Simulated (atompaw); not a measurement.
# A PAW (atompaw) potential for selenium, from input to tests

Task: generate the file, and judge it by its logarithmic derivatives, its ghosts and its cutoff.

The numbers are computed with atompaw 4.2.0.5 (LDA (PW92), scalar-relativistic, spin-unpolarised reference atom).

## (1) Settings

Typed settings, in words:

- element: selenium (Se, Z = 34)
- type: PAW
- frozen core: [Ar]
- valence charge: 16
- reference configuration: 3d10 4s2 4p4
- partial waves: 4s (bound): rc 2.10 bohr; 4s channel at 1 Ry: rc 1.65 bohr; 4p (bound): rc 2.10 bohr; 4p channel at 0.45 Ry: rc 2.10 bohr; 3d (bound): rc 1.20 bohr; 3d channel at -3.4 Ry: rc 1.20 bohr
- local potential: troulliermartins scheme with l = 3 at 0 Ry, radius 1.90 bohr
- core correction: smooth core density matched at 1.85 bohr
- augmentation charge: besselshape compensation charge, radius 1.75 bohr; PAW radius 2.10 bohr; waves and projectors: custom rrkj gramschmidtortho

The outer shells as boxes (Hund's rule for the drawing; the calculation is spin-unpolarised):

```
[Ar] core
3d [↑↓][↑↓][↑↓][↑↓][↑↓]
4s [↑↓]
4p [↑↓][↑ ][↑ ]
```

## (2) Generating the potential

Contents of Se.input:

```
Se 34
LDA-PW scalarrelativistic loggrid 1500 logderivrange -6 5 276
4 4 3 0 0 0
4 1 4
0 0 0
c
c
c
v
c
c
v
v
2
2.10 1.75 1.90 1.85
y
1
n
y
0.45
n
y
-3.4
n
custom rrkj gramschmidtortho besselshape
3 0 troulliermartins
2.10
1.65
2.10
2.10
1.20
1.20
PWSCFOUT
UPFDX 0.0125d0 UPFXMIN -7.d0 UPFZMESH 34.d0
END
```

Command:

```bash
$ atompaw < Se.input > Se.log
```

What the program wrote to the file Se (summary file):

```text
 Completed calculations for Se (AE)

 Exchange-correlation type: LDA, Perdew-Wang correlation

 Radial integration grid is logarithmic 
 r0 =   2.4881001E-04 h =   8.4595402E-03   n =      1500 rmax =   8.0000000E+01

 Scalar relativistic calculation

 AEatom converged in  36 iterations
   nz     =  34.00
   delta  =       3.543481831819E-17

 All Electron Orbital energies:         
  n  l      occupancy      energy
  1  0      2.0000000E+00 -9.1753232E+02
  2  0      2.0000000E+00 -1.1794370E+02
  3  0      2.0000000E+00 -1.5630589E+01
  4  0      2.0000000E+00 -1.2849912E+00
  2  1      6.0000000E+00 -1.0384749E+02
  3  1      6.0000000E+00 -1.1223424E+01
  4  1      4.0000000E+00 -4.8916238E-01
  3  2      1.0000000E+01 -3.9239043E+00

 Total energy
   Total                    :    -4853.57871775206331

 ---
 Completed calculations for Se (SC)

 Exchange-correlation type: LDA, Perdew-Wang correlation

 Radial integration grid is logarithmic 
 r0 =   2.4881001E-04 h =   8.4595402E-03   n =      1500 rmax =   8.0000000E+01

 Scalar relativistic calculation

 SCatom converged in   1 iterations
   nz     =  34.00
   delta  =       2.006908673243E-18

 Valence Electron Orbital energies:         
  n  l      occupancy      energy
   4  0      2.0000000E+00 -1.2849912E+00
   4  1      4.0000000E+00 -4.8916238E-01
   3  2      1.0000000E+01 -3.9239043E+00

 Total energy
   Total                    :    -4853.57871775286003
   Valence                  :     -395.29238390906164

 PAW parameters: 
       lmax =            2
         rc =    2.1049869644850636     
        irc =         1070
   rc_shape =    1.7623285095318639     
    rc_vloc =    1.9017645448821698     
    rc_core =    1.8541014398077429     
   Vloc: Norm-conserving Troullier-Martins with l= 3;e=   0.0000E+00
   Projector type: RRKJ pseudization + Gram-Schmidt ortho.
   Bessel compensation charge shape zeroed at   1.7623E+00

 Number of basis functions     6
 No.   n  nodes  l      Energy         Cp coeff         Occ
  1    4    3    0   -0.1284991E+01  0.1000000E+01  0.2000000E+01
  2  999    4    0    0.1000000E+01  0.2412391E-01  0.0000000E+00
  3    4    2    1   -0.4891624E+00  0.1000000E+01  0.4000000E+01
  4  999    3    1    0.4500000E+00  0.5675926E-02  0.0000000E+00
  5    3    0    2   -0.3923904E+01  0.1000000E+01  0.1000000E+02
  6  999    1    2   -0.3400000E+01  0.3577771E-02  0.0000000E+00

 Eigenvalues of overlap operator (in the basis of projectors):
    1        3.37561097E-02
    2        6.13144016E-02
    3        1.44391039E+00
    4        3.07943494E+00
    5        5.59290597E+00
    6        5.95977111E+01

 Orbital leakage outside PAW augmentation regions
   orb  is_core?  %out_of_sphere
   1 0    T           0.00
   2 0    T           0.00
   3 0    T           0.00
   4 0    F          27.50
   2 1    T           0.00
   3 1    T           0.01
   4 1    F          51.33
   3 2    F           0.17

 Summary of PAW energies
   Total valence energy     :   -395.29240340701449
   Smooth energy            :     63.77672358951700
   One center               :   -459.06912699653151
   Smooth kinetic           :     60.36820620291580
   Vloc energy              :     -5.40496133791915
   Smooth exch-corr         :    -11.26179727811707
   One-center xc            :   -157.89622977643589
```

It took 8.9 s on 1 thread of Intel Xeon Platinum 8259CL at 2.50GHz, shared host.

All-electron and pseudo partial waves u(r) = r·R(r), from the program's wave files:

```
r (bohr)   3d AE   3d PS    4p AE   4p PS
   0.081  0.1383  0.0034   0.1824  0.0052
   0.162  0.5203  0.0258   0.1139  0.0206
   0.242  0.8861  0.0801  -0.0854  0.0452
   0.323  1.1276  0.1719  -0.2446  0.0789
   0.404  1.2352  0.2947  -0.3117  0.1203
   0.485  1.2432  0.4332  -0.2975  0.1679
   0.565  1.1901  0.5650  -0.2296  0.2195
   0.646  1.1026  0.6730  -0.1300  0.2748
   0.727  0.9999  0.7402  -0.0171  0.3314
   0.808  0.8933  0.7596   0.0975  0.3878
   0.888  0.7909  0.7352   0.2052  0.4417
   0.969  0.6937  0.6776   0.3048  0.4932
   1.050  0.6047  0.6025   0.3928  0.5405
   1.131  0.5248  0.5249   0.4685  0.5826
   1.212  0.4538  0.4538   0.5321  0.6190
   1.292  0.3920  0.3920   0.5836  0.6490
   1.373  0.3373  0.3373   0.6251  0.6732
   1.454  0.2896  0.2896   0.6572  0.6916
   1.535  0.2483  0.2483   0.6806  0.7044
   1.615  0.2130  0.2130   0.6963  0.7120
   1.696  0.1822  0.1822   0.7057  0.7153
   1.777  0.1557  0.1557   0.7095  0.7147
   1.858  0.1329  0.1329   0.7085  0.7108
   1.938  0.1137  0.1137   0.7035  0.7042
   2.019  0.0969  0.0969   0.6950  0.6952
   2.100  0.0826  0.0826   0.6838  0.6838
```

## (3) Scattering by logarithmic derivatives

Taken from the files of the generation run. The phase is arctan(r·u′/u) with u = r·R, unwrapped, with energies in Ry. A pole is an energy at which the radial function vanishes at the test radius. The pseudo phase is shifted by a multiple of π to meet the all-electron one at the reference energy. Levels narrower than the energy grid can be missing from the poles. The last column is the largest difference on the grid between −1 and +1 Ry.

| channel | radius (bohr) | reference (Ry) | poles AE | poles PS | window around the reference with phases within 0.05 rad (Ry) | largest difference near zero (rad) |
| --- | --- | --- | --- | --- | --- | --- |
| s | 2.10 | -1.28 | 0.35 | 0.35 | below 3.8 | 0.000 |
| p | 2.10 | -0.49 | 1.86 | 1.86 | the whole range | 0.000 |
| d | 2.10 | -3.92 | -3.89, 4.47 | -3.89, 4.64 | the whole range | 0.023 |

Phases (rad) along the scan:

```
E (Ry)    d AE    d PS    p AE    p PS
 -6.00   1.375   1.375   1.355   1.355
 -5.52   1.365   1.365   1.343   1.343
 -5.04   1.353   1.353   1.329   1.329
 -4.56   1.334   1.334   1.312   1.312
 -4.08   1.253   1.253   1.291   1.291
 -3.60  -1.779  -1.779   1.264   1.264
 -3.12  -1.815  -1.815   1.228   1.227
 -2.64  -1.840  -1.840   1.176   1.176
 -2.16  -1.867  -1.867   1.097   1.097
 -1.68  -1.900  -1.900   0.958   0.958
 -1.20  -1.944  -1.944   0.668   0.668
 -0.72  -2.006  -2.005  -0.009  -0.009
 -0.24  -2.100  -2.099  -0.823  -0.823
  0.24  -2.262  -2.258  -1.211  -1.211
  0.72  -2.581  -2.567  -1.387  -1.387
  1.20  -3.206  -3.173  -1.485  -1.485
  1.68  -3.889  -3.856  -1.551  -1.551
  2.16  -4.260  -4.238  -1.600  -1.601
  2.64  -4.446  -4.429  -1.641  -1.643
  3.12  -4.554  -4.540  -1.680  -1.682
  3.60  -4.625  -4.612  -1.718  -1.723
  4.08  -4.678  -4.664  -1.761  -1.770
  4.56  -4.720  -4.706  -1.812  -1.831
```

## (4) Plane-wave convergence, by spherical Bessel functions

A separate test, outside the generator: the pseudo-atom's Hamiltonian at the reference potential is diagonalised in spherical Bessel functions j_l(qr) that vanish at 20 bohr, with q² up to the cutoff.

All-electron valence levels (Ry): 4s -1.2850, 4p -0.4892, 3d -3.9239. The lowest levels of each channel (Ry) by cutoff; the last column sums, over occupied levels, occupation times the distance from the level at 400 Ry. A positive value at high cutoff is not a bound level.

```
cutoff (Ry)     s #1     p #1     d #1    f #1  Σ f·Δε (mRy)
          8  -1.2829  -0.4721   0.0628  0.1162       39940.1
         15  -1.2850  -0.4888  -0.3558  0.1162       35683.3
         30  -1.2850  -0.4892  -2.7380  0.1162       11858.8
         45  -1.2850  -0.4892  -3.7158  0.1162        2081.4
         60  -1.2850  -0.4892  -3.9058  0.1162         181.6
         90  -1.2850  -0.4892  -3.9226  0.1162          13.2
        100  -1.2850  -0.4892  -3.9230  0.1162           9.7
        140  -1.2850  -0.4892  -3.9238  0.1162           1.3
        160  -1.2850  -0.4892  -3.9238  0.1162           1.0
        200  -1.2850  -0.4892  -3.9239  0.1162           0.2
        400  -1.2850  -0.4892  -3.9239  0.1162           0.0
```

The sum stays within 10 mRy from 100 Ry and within 1 mRy from 160 Ry. The sum leaves out empty levels, which can need more. Ghost test: no level below the all-electron spectrum of its channel (s, p, d, f tested).

## (5) What came out

| quantity | value |
| --- | --- |
| cutoffs for 10 and 1 mRy, occupied levels | 100 Ry and 160 Ry |
| bound ghosts | none found |
| largest phase difference near zero energy, channels read | 0.023 rad |
| lowest eigenvalue of the overlap (Bessel basis) | 0.612 (s) |
| share of valence orbitals outside the PAW sphere | 4s 28 %, 4p 51 %, 3d 0 % |
| UPF file | written |

The potential is hard: the looser tolerance needs 100 Ry. The slowest occupied level is 3d: taken alone it needs 100 Ry to come within 1 mRy, against 15 Ry for 4p. It is free of bound ghosts as far as tested. Near zero energy the phases of the channels with partial waves agree within 0.023 rad.
